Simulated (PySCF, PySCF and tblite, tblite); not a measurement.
**C6H8Se: a path driven as a shift of bonds, and NMR exchange**

How fast is a shift of bonds in C6H8Se (`C[Se]C1C=CC=C1`), and when do the exchanging lines merge?

Computed with tblite 0.8.0 (tight binding) and PySCF 2.14.0 (DFT, with response routines of our own); each step states its level. Atoms count from 0 throughout.

## 1. The starting structure

15 atoms, charge 0, multiplicity 1; geometry from: force field or distance geometry start.

Bonds of the start (Å): C0–H7 1.11, C0–H8 1.11, C0–H9 1.10, C0–Se1 1.96, C2–C3 1.51, C2–C6 1.49, C2–H10 1.12, C3–C4 1.32, C3–H11 1.07, C4–C5 1.44, C4–H12 1.08, C5–C6 1.32, C5–H13 1.08, C6–H14 1.08, Se1–C2 1.94.

## 2. GFN2-xTB relaxation, start minimum

The job: settings as JSON, then the geometry in Å.

```
{"job": {"xc": "GFN2-xTB", "basis": "xTB", "kind": "relax"}, "charge": 0, "multiplicity": 1}
C      2.030600    -0.190300     0.436500
Se     1.298700    -1.766200    -0.462200
C     -0.463300    -1.023500    -0.805800
C     -0.402600     0.255000    -1.605400
C     -0.958500     1.237400    -0.912500
C     -1.432400     0.733700     0.355100
C     -1.150000    -0.553700     0.435000
H      2.020500     0.684000    -0.250100
H      1.431700     0.044900     1.344100
H      3.064700    -0.392100     0.746600
H     -1.107600    -1.767000    -1.337900
H      0.024800     0.344900    -2.582800
H     -1.045200     2.261300    -1.258300
H     -1.916900     1.312900     1.123700
H     -1.399000    -1.173200     1.289300
```

On the command line:

```sh
$ OMP_NUM_THREADS=1 python ens_run.py task.json out
```

The driver reads the study from task.json and runs its stages one after another.

What it wrote:

```text
step      E/eV     max force
  0    -545.31419    1.369
  1    -545.37359    0.966
  2    -545.40194    0.334
  3    -545.41358    0.297
  4    -545.42672    0.293
  5    -545.43668    0.272
  6    -545.44267    0.209
  7    -545.44603    0.160
  8    -545.44755    0.130
  9    -545.44836    0.061
 10    -545.44898    0.066
 11    -545.44942    0.058
 12    -545.44985    0.058
 13    -545.45026    0.050
 14    -545.45073    0.083
 15    -545.45121    0.085
 16    -545.45163    0.054
 17    -545.45199    0.055
 18    -545.45237    0.046
 19    -545.45272    0.056
 20    -545.45300    0.044
 21    -545.45320    0.032
 22    -545.45335    0.031
 23    -545.45347    0.032
 24    -545.45355    0.024
 25    -545.45359    0.013
 26    -545.45361    0.015
 27    -545.45363    0.015
 28    -545.45365    0.014
 29    -545.45366    0.008
 30    -545.45367    0.007
 31    -545.45368    0.007
 32    -545.45368    0.009
 33    -545.45369    0.008
 34    -545.45369    0.004
 35    -545.45369    0.004
 36    -545.45369    0.004
 37    -545.45370    0.004
 38    -545.45370    0.005
 39    -545.45370    0.007
 40    -545.45371    0.009
 41    -545.45372    0.007
 42    -545.45373    0.008
 43    -545.45374    0.010
 44    -545.45375    0.009
 45    -545.45376    0.009
 46    -545.45377    0.006
 47    -545.45377    0.007
 48    -545.45378    0.009
 49    -545.45378    0.008
 50    -545.45379    0.005
 51    -545.45379    0.003
 52    -545.45379    0.003
```

Gain 0.140 eV; displacement 0.06 Å root mean square.

## 3. Relaxed scan, to the middle

The job: settings as JSON, then the geometry in Å.

```
{"job": {"xc": "GFN2-xTB", "basis": "xTB", "coordinate": [["d", [1, 2], 1], ["d", [1, 6], -1]], "kind": "drive"}, "charge": 0, "multiplicity": 1}
C      2.044793    -0.160803     0.455849
Se     1.299553    -1.723771    -0.439108
C     -0.530277    -0.999948    -0.823298
C     -0.442798     0.246819    -1.624512
C     -0.949731     1.259439    -0.907031
C     -1.418994     0.754309     0.368530
C     -1.197952    -0.566536     0.429855
H      2.034446     0.683912    -0.227866
H      1.455749     0.060130     1.342036
H      3.065743    -0.408111     0.733726
H     -1.015403    -1.835452    -1.332117
H     -0.016427     0.281380    -2.610032
H     -1.022575     2.289792    -1.206744
H     -1.880143     1.367290     1.122425
H     -1.430397    -1.240459     1.233673
```

What it wrote:

```text
point  coordinate     E/eV
  0     -0.728     -545.41789
  1     -0.568     -545.31889
  2     -0.402     -545.17043
  3     -0.217     -544.99823
  4      0.002     -544.90228
```

The highest point is number 4, 11.9 kcal/mol above the first.

## 4. Relaxed scan, from the middle, back

The job: settings as JSON, then the geometry in Å.

```
{"job": {"xc": "GFN2-xTB", "basis": "xTB", "coordinate": [["d", [1, 2], 1], ["d", [1, 6], -1]], "kind": "drive"}, "charge": 0, "multiplicity": 1}
C      1.911655     0.028686     0.452774
Se     0.936666    -1.638679     0.350917
C     -0.727879    -1.027723    -1.089958
C     -0.490566     0.202957    -1.692892
C     -0.738862     1.204525    -0.753869
C     -1.151306     0.641661     0.451832
C     -1.162488    -0.743957     0.307628
H      1.787548     0.562571    -0.489624
H      1.528674     0.627158     1.277176
H      2.956093    -0.227393     0.615003
H     -0.893951    -1.964780    -1.596509
H     -0.174142     0.356032    -2.707828
H     -0.658116     2.261525    -0.944120
H     -1.429238     1.181968     1.337393
H     -1.693876    -1.443253     0.933791
```

What it wrote:

```text
point  coordinate     E/eV
  0     -0.135     -544.93833
  1     -0.265     -545.04558
  2     -0.378     -545.15600
  3     -0.483     -545.25512
  4     -0.586     -545.33883
  5     -0.684     -545.39818
  6     -0.784     -545.43856
  7     -0.878     -545.44837
```

## 5. Relaxed scan, from the middle, on

job is that of step 4.

What it wrote:

```text
point  coordinate     E/eV
  0      0.144     -544.95347
  1      0.269     -545.05885
  2      0.379     -545.16403
  3      0.484     -545.25865
  4      0.587     -545.33975
  5      0.685     -545.39695
  6      0.784     -545.43662
  7      0.878     -545.44609
```

## 6. Nudged elastic band, leg 1

The job: settings as JSON, then the geometry in Å.

```
{"job": {"xc": "GFN2-xTB", "basis": "xTB", "kind": "neb"}, "charge": 0, "multiplicity": 1}
C      2.052144    -0.169620     0.422635
Se     1.289158    -1.727580    -0.466364
C     -0.538545    -0.991261    -0.837490
C     -0.446976     0.267799    -1.618630
C     -0.948638     1.270831    -0.884082
C     -1.418356     0.747139     0.383813
C     -1.202984    -0.575475     0.423355
H      2.046247     0.673535    -0.263096
H      1.469224     0.058377     1.311176
H      3.072202    -0.425685     0.696010
H     -1.027012    -1.816982    -1.358910
H     -0.022187     0.316430    -2.604286
H     -1.017602     2.306177    -1.166973
H     -1.875852     1.349513     1.148374
H     -1.437094    -1.261608     1.216251
```

What it wrote:

```text
image   E - E0 / eV
  0       0.0000
  1       0.0150
  2       0.1741
  3       0.5201
  4       0.1003
  5       0.0066
  6       0.0000
```

The run did not converge, so its numbers are no properties of the molecule.

## 7. Saddle search, leg 1

The job: settings as JSON, then the geometry in Å.

```
{"job": {"xc": "GFN2-xTB", "basis": "xTB", "kind": "saddle"}, "charge": 0, "multiplicity": 1}
C      1.911641     0.027266     0.689326
Se     0.936652    -1.640099     0.587469
C     -0.727893    -1.029143    -0.853406
C     -0.490580     0.201537    -1.456339
C     -0.738877     1.203105    -0.517317
C     -1.151320     0.640241     0.688385
C     -1.162503    -0.745376     0.544180
H      1.787534     0.561151    -0.253071
H      1.528660     0.625738     1.513729
H      2.956078    -0.228813     0.851555
H     -0.893965    -1.966200    -1.359957
H     -0.174156     0.354612    -2.471276
H     -0.658130     2.260106    -0.707568
H     -1.429253     1.180548     1.573945
H     -1.693890    -1.444672     1.170343
```

What it wrote:

```text
step      E/eV     max force
  0    -544.90228   0.0474
  1    -544.90255   0.0487
  2    -544.90263   0.0055
  3    -544.90266   0.0033
lowest wavenumbers (cm-1): -347.1 40.6 124.4 182.0 210.3 274.8
```

Point group C1; 1 imaginary mode, 347i cm⁻¹, carried by C6, C2, Se1. Steps downhill from it reached both ends.

## 8. DFT refinement, start: B3LYP-D3(BJ)/def2-SVP

The job: settings as JSON, then the geometry in Å.

```
{"job": {"xc": "B3LYP", "basis": "def2-SVP", "kind": "refine"}, "charge": 0, "multiplicity": 1}
C      2.044793    -0.160803     0.455849
Se     1.299553    -1.723771    -0.439108
C     -0.530277    -0.999948    -0.823298
C     -0.442798     0.246819    -1.624512
C     -0.949731     1.259439    -0.907031
C     -1.418994     0.754309     0.368530
C     -1.197952    -0.566536     0.429855
H      2.034446     0.683912    -0.227866
H      1.455749     0.060130     1.342036
H      3.065743    -0.408111     0.733726
H     -1.015403    -1.835452    -1.332117
H     -0.016427     0.281380    -2.610032
H     -1.022575     2.289792    -1.206744
H     -1.880143     1.367290     1.122425
H     -1.430397    -1.240459     1.233673
```

What it wrote:

```text
step      E/eV     max force
  0    -71690.08276   0.5958
  1    -71690.14605   0.1693
  2    -71690.14727   0.0698
  3    -71690.14750   0.0501
  4    -71690.14754   0.0249
  5    -71690.14766   0.0071
```

Run time: 90 s. Hardware: 1 thread of INTEL XEON PLATINUM 8581C at 2.10GHz, shared host; peak memory 0.65 GiB.

Relaxing gained 0.065 eV and moved the atoms by 0.05 Å on average (rms).

DFT refinement, saddle of leg 1: B3LYP-D3(BJ)/def2-SVP:

The job: settings as JSON, then the geometry in Å.

```
{"job": {"xc": "B3LYP", "basis": "def2-SVP", "kind": "refine"}, "charge": 0, "multiplicity": 1}
C      1.907883     0.023867     0.669905
Se     0.932580    -1.641959     0.589410
C     -0.721072    -1.026437    -0.846542
C     -0.480475     0.208292    -1.444168
C     -0.738176     1.205151    -0.505119
C     -1.157367     0.638012     0.697669
C     -1.165673    -0.745510     0.548318
H      1.824711     0.521970    -0.295697
H      1.489570     0.652032     1.454043
H      2.944186    -0.224044     0.885535
H     -0.888403    -1.959849    -1.359704
H     -0.158993     0.361661    -2.457503
H     -0.658562     2.262477    -0.691851
H     -1.437744     1.174643     1.584774
H     -1.692466    -1.450305     1.170928
```

What it wrote:

```text
step      E/eV     max force
  0    -71689.22801   0.8060
  1    -71689.30979   0.2410
  2    -71689.31710   0.0306
  3    -71689.31700   0.0791
  4    -71689.31729   0.0178
  5    -71689.31717   0.0800
  6    -71689.31736   0.0155
  7    -71689.31740   0.0211
  8    -71689.31739   0.0157
  9    -71689.31741   0.0037
```

Wall time 2.5 min (1 thread of INTEL XEON PLATINUM 8581C at 2.10GHz, shared host); peak memory 0.65 GiB.

The energy fell by 0.089 eV, and the atoms moved 0.09 Å (root mean square).

## 9. Shieldings, start: B3LYP/pcSseg-1

The job: settings as JSON, then the geometry in Å.

```
{"job": {"kind": "nmr", "xc": "B3LYP", "basis": "pcSseg-1", "pop": false}, "charge": 0, "multiplicity": 1}
C      2.072779    -0.185583     0.446275
Se     1.308583    -1.755444    -0.440610
C     -0.501966    -0.989644    -0.807083
C     -0.436935     0.264250    -1.628050
C     -0.991116     1.276597    -0.922705
C     -1.470921     0.760350     0.370825
C     -1.206758    -0.564025     0.446927
H      2.106741     0.665789    -0.245803
H      1.481488     0.073835     1.334187
H      3.092678    -0.464220     0.745992
H     -1.004346    -1.823735    -1.326274
H      0.015720     0.311436    -2.618084
H     -1.079935     2.315010    -1.246468
H     -1.963262     1.364621     1.134725
H     -1.427163    -1.241249     1.271533
```

What it wrote:

```text
coarse grid: 58192 points
cycle   1  E = -2634.6715215979  dE = -2.276e-01  |g| = 8.005e-01  |ddm| = 3.668e+00
cycle   2  E = -2634.6465218737  dE =  2.500e-02  |g| = 6.841e-01  |ddm| = 8.553e-01
cycle   3  E = -2634.7152652018  dE = -6.874e-02  |g| = 2.016e-01  |ddm| = 7.137e-01
cycle   4  E = -2634.7255913258  dE = -1.033e-02  |g| = 4.956e-02  |ddm| = 2.796e-01
cycle   5  E = -2634.7262112714  dE = -6.199e-04  |g| = 2.045e-02  |ddm| = 6.275e-02
cycle   6  E = -2634.7263106101  dE = -9.934e-05  |g| = 4.852e-03  |ddm| = 1.922e-02
cycle   7  E = -2634.7263161739  dE = -5.564e-06  |g| = 1.453e-03  |ddm| = 5.150e-03
final grid: 123304 points
cycle   8  E = -2634.7262668020  dE =  8.504e-07  |g| = 2.331e-03  |ddm| = 4.303e-03
cycle   9  E = -2634.7262631652  dE =  3.637e-06  |g| = 4.342e-03  |ddm| = 6.453e-03
cycle  10  E = -2634.7262681820  dE = -5.017e-06  |g| = 5.079e-04  |ddm| = 4.271e-03
cycle  11  E = -2634.7262682431  dE = -6.107e-08  |g| = 4.511e-05  |ddm| = 3.834e-04
cycle  12  E = -2634.7262682435  dE = -3.793e-10  |g| = 1.065e-05  |ddm| = 4.497e-05
converged SCF energy = -2634.7262682435

GIAO shielding tensors (ppm)
atom      isotropic    diamagn.    paramagn.     s11        s22        s33       span
  0 C      169.275     246.207     -76.932    154.520    165.923    187.383     32.863
  1 Se    1552.937    2997.026   -1444.089   1045.710   1362.554   2250.546   1204.836
  2 C      121.044     248.496    -127.452    104.122    129.017    129.992     25.870
  3 C       31.317     253.728    -222.411    -69.547     27.801    135.699    205.246
  4 C       40.595     252.454    -211.859    -65.294     48.081    138.998    204.292
  5 C       40.525     252.268    -211.743    -65.466     48.074    138.966    204.432
  6 C       31.536     252.974    -221.438    -68.858     27.888    135.577    204.435
  7 H       29.728      29.721       0.007     24.038     28.330     36.816     12.779
  8 H       29.783      30.038      -0.254     24.022     28.685     36.643     12.622
  9 H       30.421      27.806       2.615     24.591     26.767     39.904     15.312
 10 H       27.533      29.519      -1.986     23.027     24.258     35.314     12.286
 11 H       24.956      31.338      -6.381     22.623     24.358     27.888      5.264
 12 H       24.914      30.401      -5.487     23.104     23.800     27.838      4.734
 13 H       24.901      30.689      -5.789     23.081     23.796     27.825      4.744
 14 H       24.967      31.492      -6.524     22.651     24.370     27.880      5.229
```

It took 23 s on 1 thread of INTEL XEON PLATINUM 8581C at 2.10GHz, shared host; peak memory 0.81 GiB.

Key values: HOMO -5.77 eV, LUMO -1.39 eV; dipole 1.02 D.

## 10. Shieldings, saddle of leg 1: B3LYP/pcSseg-1

The job: settings as JSON, then the geometry in Å.

```
{"job": {"kind": "nmr", "xc": "B3LYP", "basis": "pcSseg-1", "pop": false}, "charge": 0, "multiplicity": 1}
C      1.934704    -0.011050     0.634301
Se     0.971936    -1.688994     0.640334
C     -0.715717    -1.010221    -0.842548
C     -0.491705     0.240381    -1.447526
C     -0.788342     1.233173    -0.491595
C     -1.204369     0.652483     0.723788
C     -1.174991    -0.744550     0.557339
H      1.982038     0.389302    -0.388270
H      1.430534     0.711627     1.291414
H      2.944782    -0.232661     1.008793
H     -0.852849    -1.957823    -1.362197
H     -0.148465     0.403861    -2.467272
H     -0.706441     2.308103    -0.668712
H     -1.493497     1.181390     1.629934
H     -1.687619    -1.475020     1.182217
```

What it wrote:

```text
coarse grid: 58192 points
cycle   1  E = -2634.6238347778  dE = -1.887e-01  |g| = 8.480e-01  |ddm| = 3.685e+00
cycle   2  E = -2634.4879990678  dE =  1.358e-01  |g| = 9.698e-01  |ddm| = 1.297e+00
cycle   3  E = -2634.6492393767  dE = -1.612e-01  |g| = 3.662e-01  |ddm| = 1.358e+00
cycle   4  E = -2634.6923309073  dE = -4.309e-02  |g| = 8.390e-02  |ddm| = 5.800e-01
cycle   5  E = -2634.6943464701  dE = -2.016e-03  |g| = 3.028e-02  |ddm| = 1.133e-01
cycle   6  E = -2634.6945597186  dE = -2.132e-04  |g| = 5.285e-03  |ddm| = 2.739e-02
cycle   7  E = -2634.6945690286  dE = -9.310e-06  |g| = 1.808e-03  |ddm| = 9.149e-03
final grid: 123304 points
cycle   8  E = -2634.6945713877  dE =  2.914e-07  |g| = 2.288e-03  |ddm| = 4.869e-03
cycle   9  E = -2634.6945700816  dE =  1.306e-06  |g| = 3.136e-03  |ddm| = 5.266e-03
cycle  10  E = -2634.6945723966  dE = -2.315e-06  |g| = 6.378e-04  |ddm| = 3.368e-03
cycle  11  E = -2634.6945725129  dE = -1.163e-07  |g| = 5.417e-05  |ddm| = 7.933e-04
cycle  12  E = -2634.6945725136  dE = -7.167e-10  |g| = 1.107e-05  |ddm| = 5.933e-05
converged SCF energy = -2634.6945725136

GIAO shielding tensors (ppm)
atom      isotropic    diamagn.    paramagn.     s11        s22        s33       span
  0 C      169.156     246.502     -77.346    151.693    163.103    192.672     40.979
  1 Se    1322.865    2997.887   -1675.021   -344.914    948.402   3365.108   3710.022
  2 C       81.573     251.798    -170.224    -11.208    111.198    144.730    155.938
  3 C       74.387     250.586    -176.199     11.372     57.600    154.188    142.816
  4 C       15.562     251.287    -235.725    -91.270     -6.968    144.923    236.193
  5 C       74.342     250.577    -176.235     11.345     57.512    154.169    142.824
  6 C       81.538     251.802    -170.264    -11.264    111.160    144.718    155.982
  7 H       31.214      29.340       1.874     25.266     28.804     39.573     14.308
  8 H       31.223      29.340       1.883     25.274     28.825     39.570     14.295
  9 H       30.628      27.316       3.312     23.712     25.954     42.219     18.507
 10 H       25.931      31.514      -5.583     19.877     26.415     31.501     11.624
 11 H       26.167      30.904      -4.737     22.979     25.472     30.050      7.071
 12 H       23.612      30.313      -6.701     21.669     24.047     25.120      3.451
 13 H       26.165      30.897      -4.732     22.972     25.478     30.044      7.072
 14 H       25.932      31.512      -5.580     19.884     26.413     31.498     11.614
```

Wall time 22 s (1 thread of INTEL XEON PLATINUM 8581C at 2.10GHz, shared host); peak memory 0.92 GiB.

This run: HOMO -5.17 eV, LUMO -2.12 eV; dipole 0.72 D.

## 11. The path in numbers

The job: settings as JSON, then the geometry in Å.

```
{"job": {"smiles": "C[Se]C1C=CC=C1", "charge": 0, "mult": 1, "motion": "shift", "what": "ring whizzing, 1,2-shift on cyclopentadiene", "atoms": [1, 2, 6], "drives": [{"terms": [["d", [1, 2], 1], ["d", [1, 6], -1]], "neg": true, "n": 14}], "study": "path", "level": {"kind": "nmr", "xc": "B3LYP", "basis": "pcSseg-1"}, "fields": [270, 360, 800], "first": 4, "seed": 163, "refine": {"xc": "B3LYP", "basis": "def2-SVP"}, "kind": "path"}, "charge": 0, "multiplicity": 1}
C      2.044793    -0.160803     0.455849
Se     1.299553    -1.723771    -0.439108
C     -0.530277    -0.999948    -0.823298
C     -0.442798     0.246819    -1.624512
C     -0.949731     1.259439    -0.907031
C     -1.418994     0.754309     0.368530
C     -1.197952    -0.566536     0.429855
H      2.034446     0.683912    -0.227866
H      1.455749     0.060130     1.342036
H      3.065743    -0.408111     0.733726
H     -1.015403    -1.835452    -1.332117
H     -0.016427     0.281380    -2.610032
H     -1.022575     2.289792    -1.206744
H     -1.880143     1.367290     1.122425
H     -1.430397    -1.240459     1.233673
```

What it wrote:

```text
stationary points (kcal/mol above the start)
  n  kind          group   xTB      DFT    lowest mode
  0  minimum      Cs       0.00     0.00      35.6
  1  saddle       C1      12.71    19.50    -347.1
  2  minimum      Cs       0.00     0.00      39.1

GFN2-xTB energies: T/K, barrier G, reaction G (kcal/mol), k forward, k back (1/s)
 150.00    12.16     0.02   1.19e-05   1.27e-05
 200.00    12.27     0.02      0.326      0.346
 250.00    12.39     0.03        155        163
 298.15    12.51     0.03   8.45e+03   8.91e+03
 350.00    12.64     0.04   1.86e+05   1.96e+05
 400.00    12.78     0.04   1.74e+06   1.83e+06
 500.00    13.06     0.05   4.08e+07   4.27e+07

B3LYP-D3(BJ)/def2-SVP energies: T/K, barrier G, reaction G (kcal/mol), k forward, k back (1/s)
 150.00    18.60     0.02      5e-15   5.29e-15
 200.00    18.71     0.02   3.02e-08   3.18e-08
 250.00    18.82     0.03   0.000365   0.000384
 298.15    18.94     0.03      0.162       0.17
 350.00    19.08     0.03       17.8       18.7
 400.00    19.21     0.04        530        556
 500.00    19.50     0.04   6.27e+04   6.55e+04

B3LYP/pcSseg-1 + D3(BJ) energies: T/K, barrier G, reaction G (kcal/mol), k forward, k back (1/s)
 150.00    18.95     0.02   1.54e-15   1.63e-15
 200.00    19.06     0.02   1.25e-08   1.32e-08
 250.00    19.18     0.03    0.00018   0.000189
 298.15    19.29     0.03     0.0894     0.0939
 350.00    19.43     0.03       10.8       11.3
 400.00    19.56     0.04        341        357
 500.00    19.85     0.04    4.4e+04    4.6e+04
```

Barriers by level (kcal/mol; entropies in cal/(mol K)). Zero-point and thermal terms come from xTB in every row. ΔG‡ leaves symmetry out; the rate counts equivalent paths (a factor of 2); effective ΔG‡, where given, is the barrier that would give that rate by Eyring's equation alone:

```csv
level,ΔE‡,with zero-point,ΔH‡,ΔS‡,ΔG‡ (298 K),ΔE of reaction,k at 298 K (1/s),effective ΔG‡
GFN2-xTB,12.71,11.94,11.55,-3.2,12.51,0.00,8.4e+03,12.10
B3LYP-D3(BJ)/def2-SVP,19.15,18.38,17.98,-3.2,18.94,0.00,0.16,18.53
B3LYP/pcSseg-1 + D3(BJ),19.50,18.73,18.33,-3.2,19.29,0.00,0.089,18.88
```

Sites that the driver pairs across this motion, and where their lines would merge (no couplings; faster rotations or exchange between molecules can average them sooner):

```csv
nucleus,sites: shielding (ppm),proton frequency (MHz),spread (Hz),coalescence (K),lines at 298 K
¹³C,"C2: 121.0; C3, C6: 31.4; C4, C5: 40.6",270,6086,470,3
¹³C,"C2: 121.0; C3, C6: 31.4; C4, C5: 40.6",360,8114,477,3
¹³C,"C2: 121.0; C3, C6: 31.4; C4, C5: 40.6",800,18031,496,3
¹H,"H10: 27.53; H11, H14: 24.96; H12, H13: 24.91",270,709,426,3
¹H,"H10: 27.53; H11, H14: 24.96; H12, H13: 24.91",360,945,431,3
¹H,"H10: 27.53; H11, H14: 24.96; H12, H13: 24.91",800,2100,447,3
```

(Continued in part 2 of 2.)

Hardware used for the timed runs behind this: one thread of Intel Xeon Platinum 8581C. The machines were shared with other jobs.
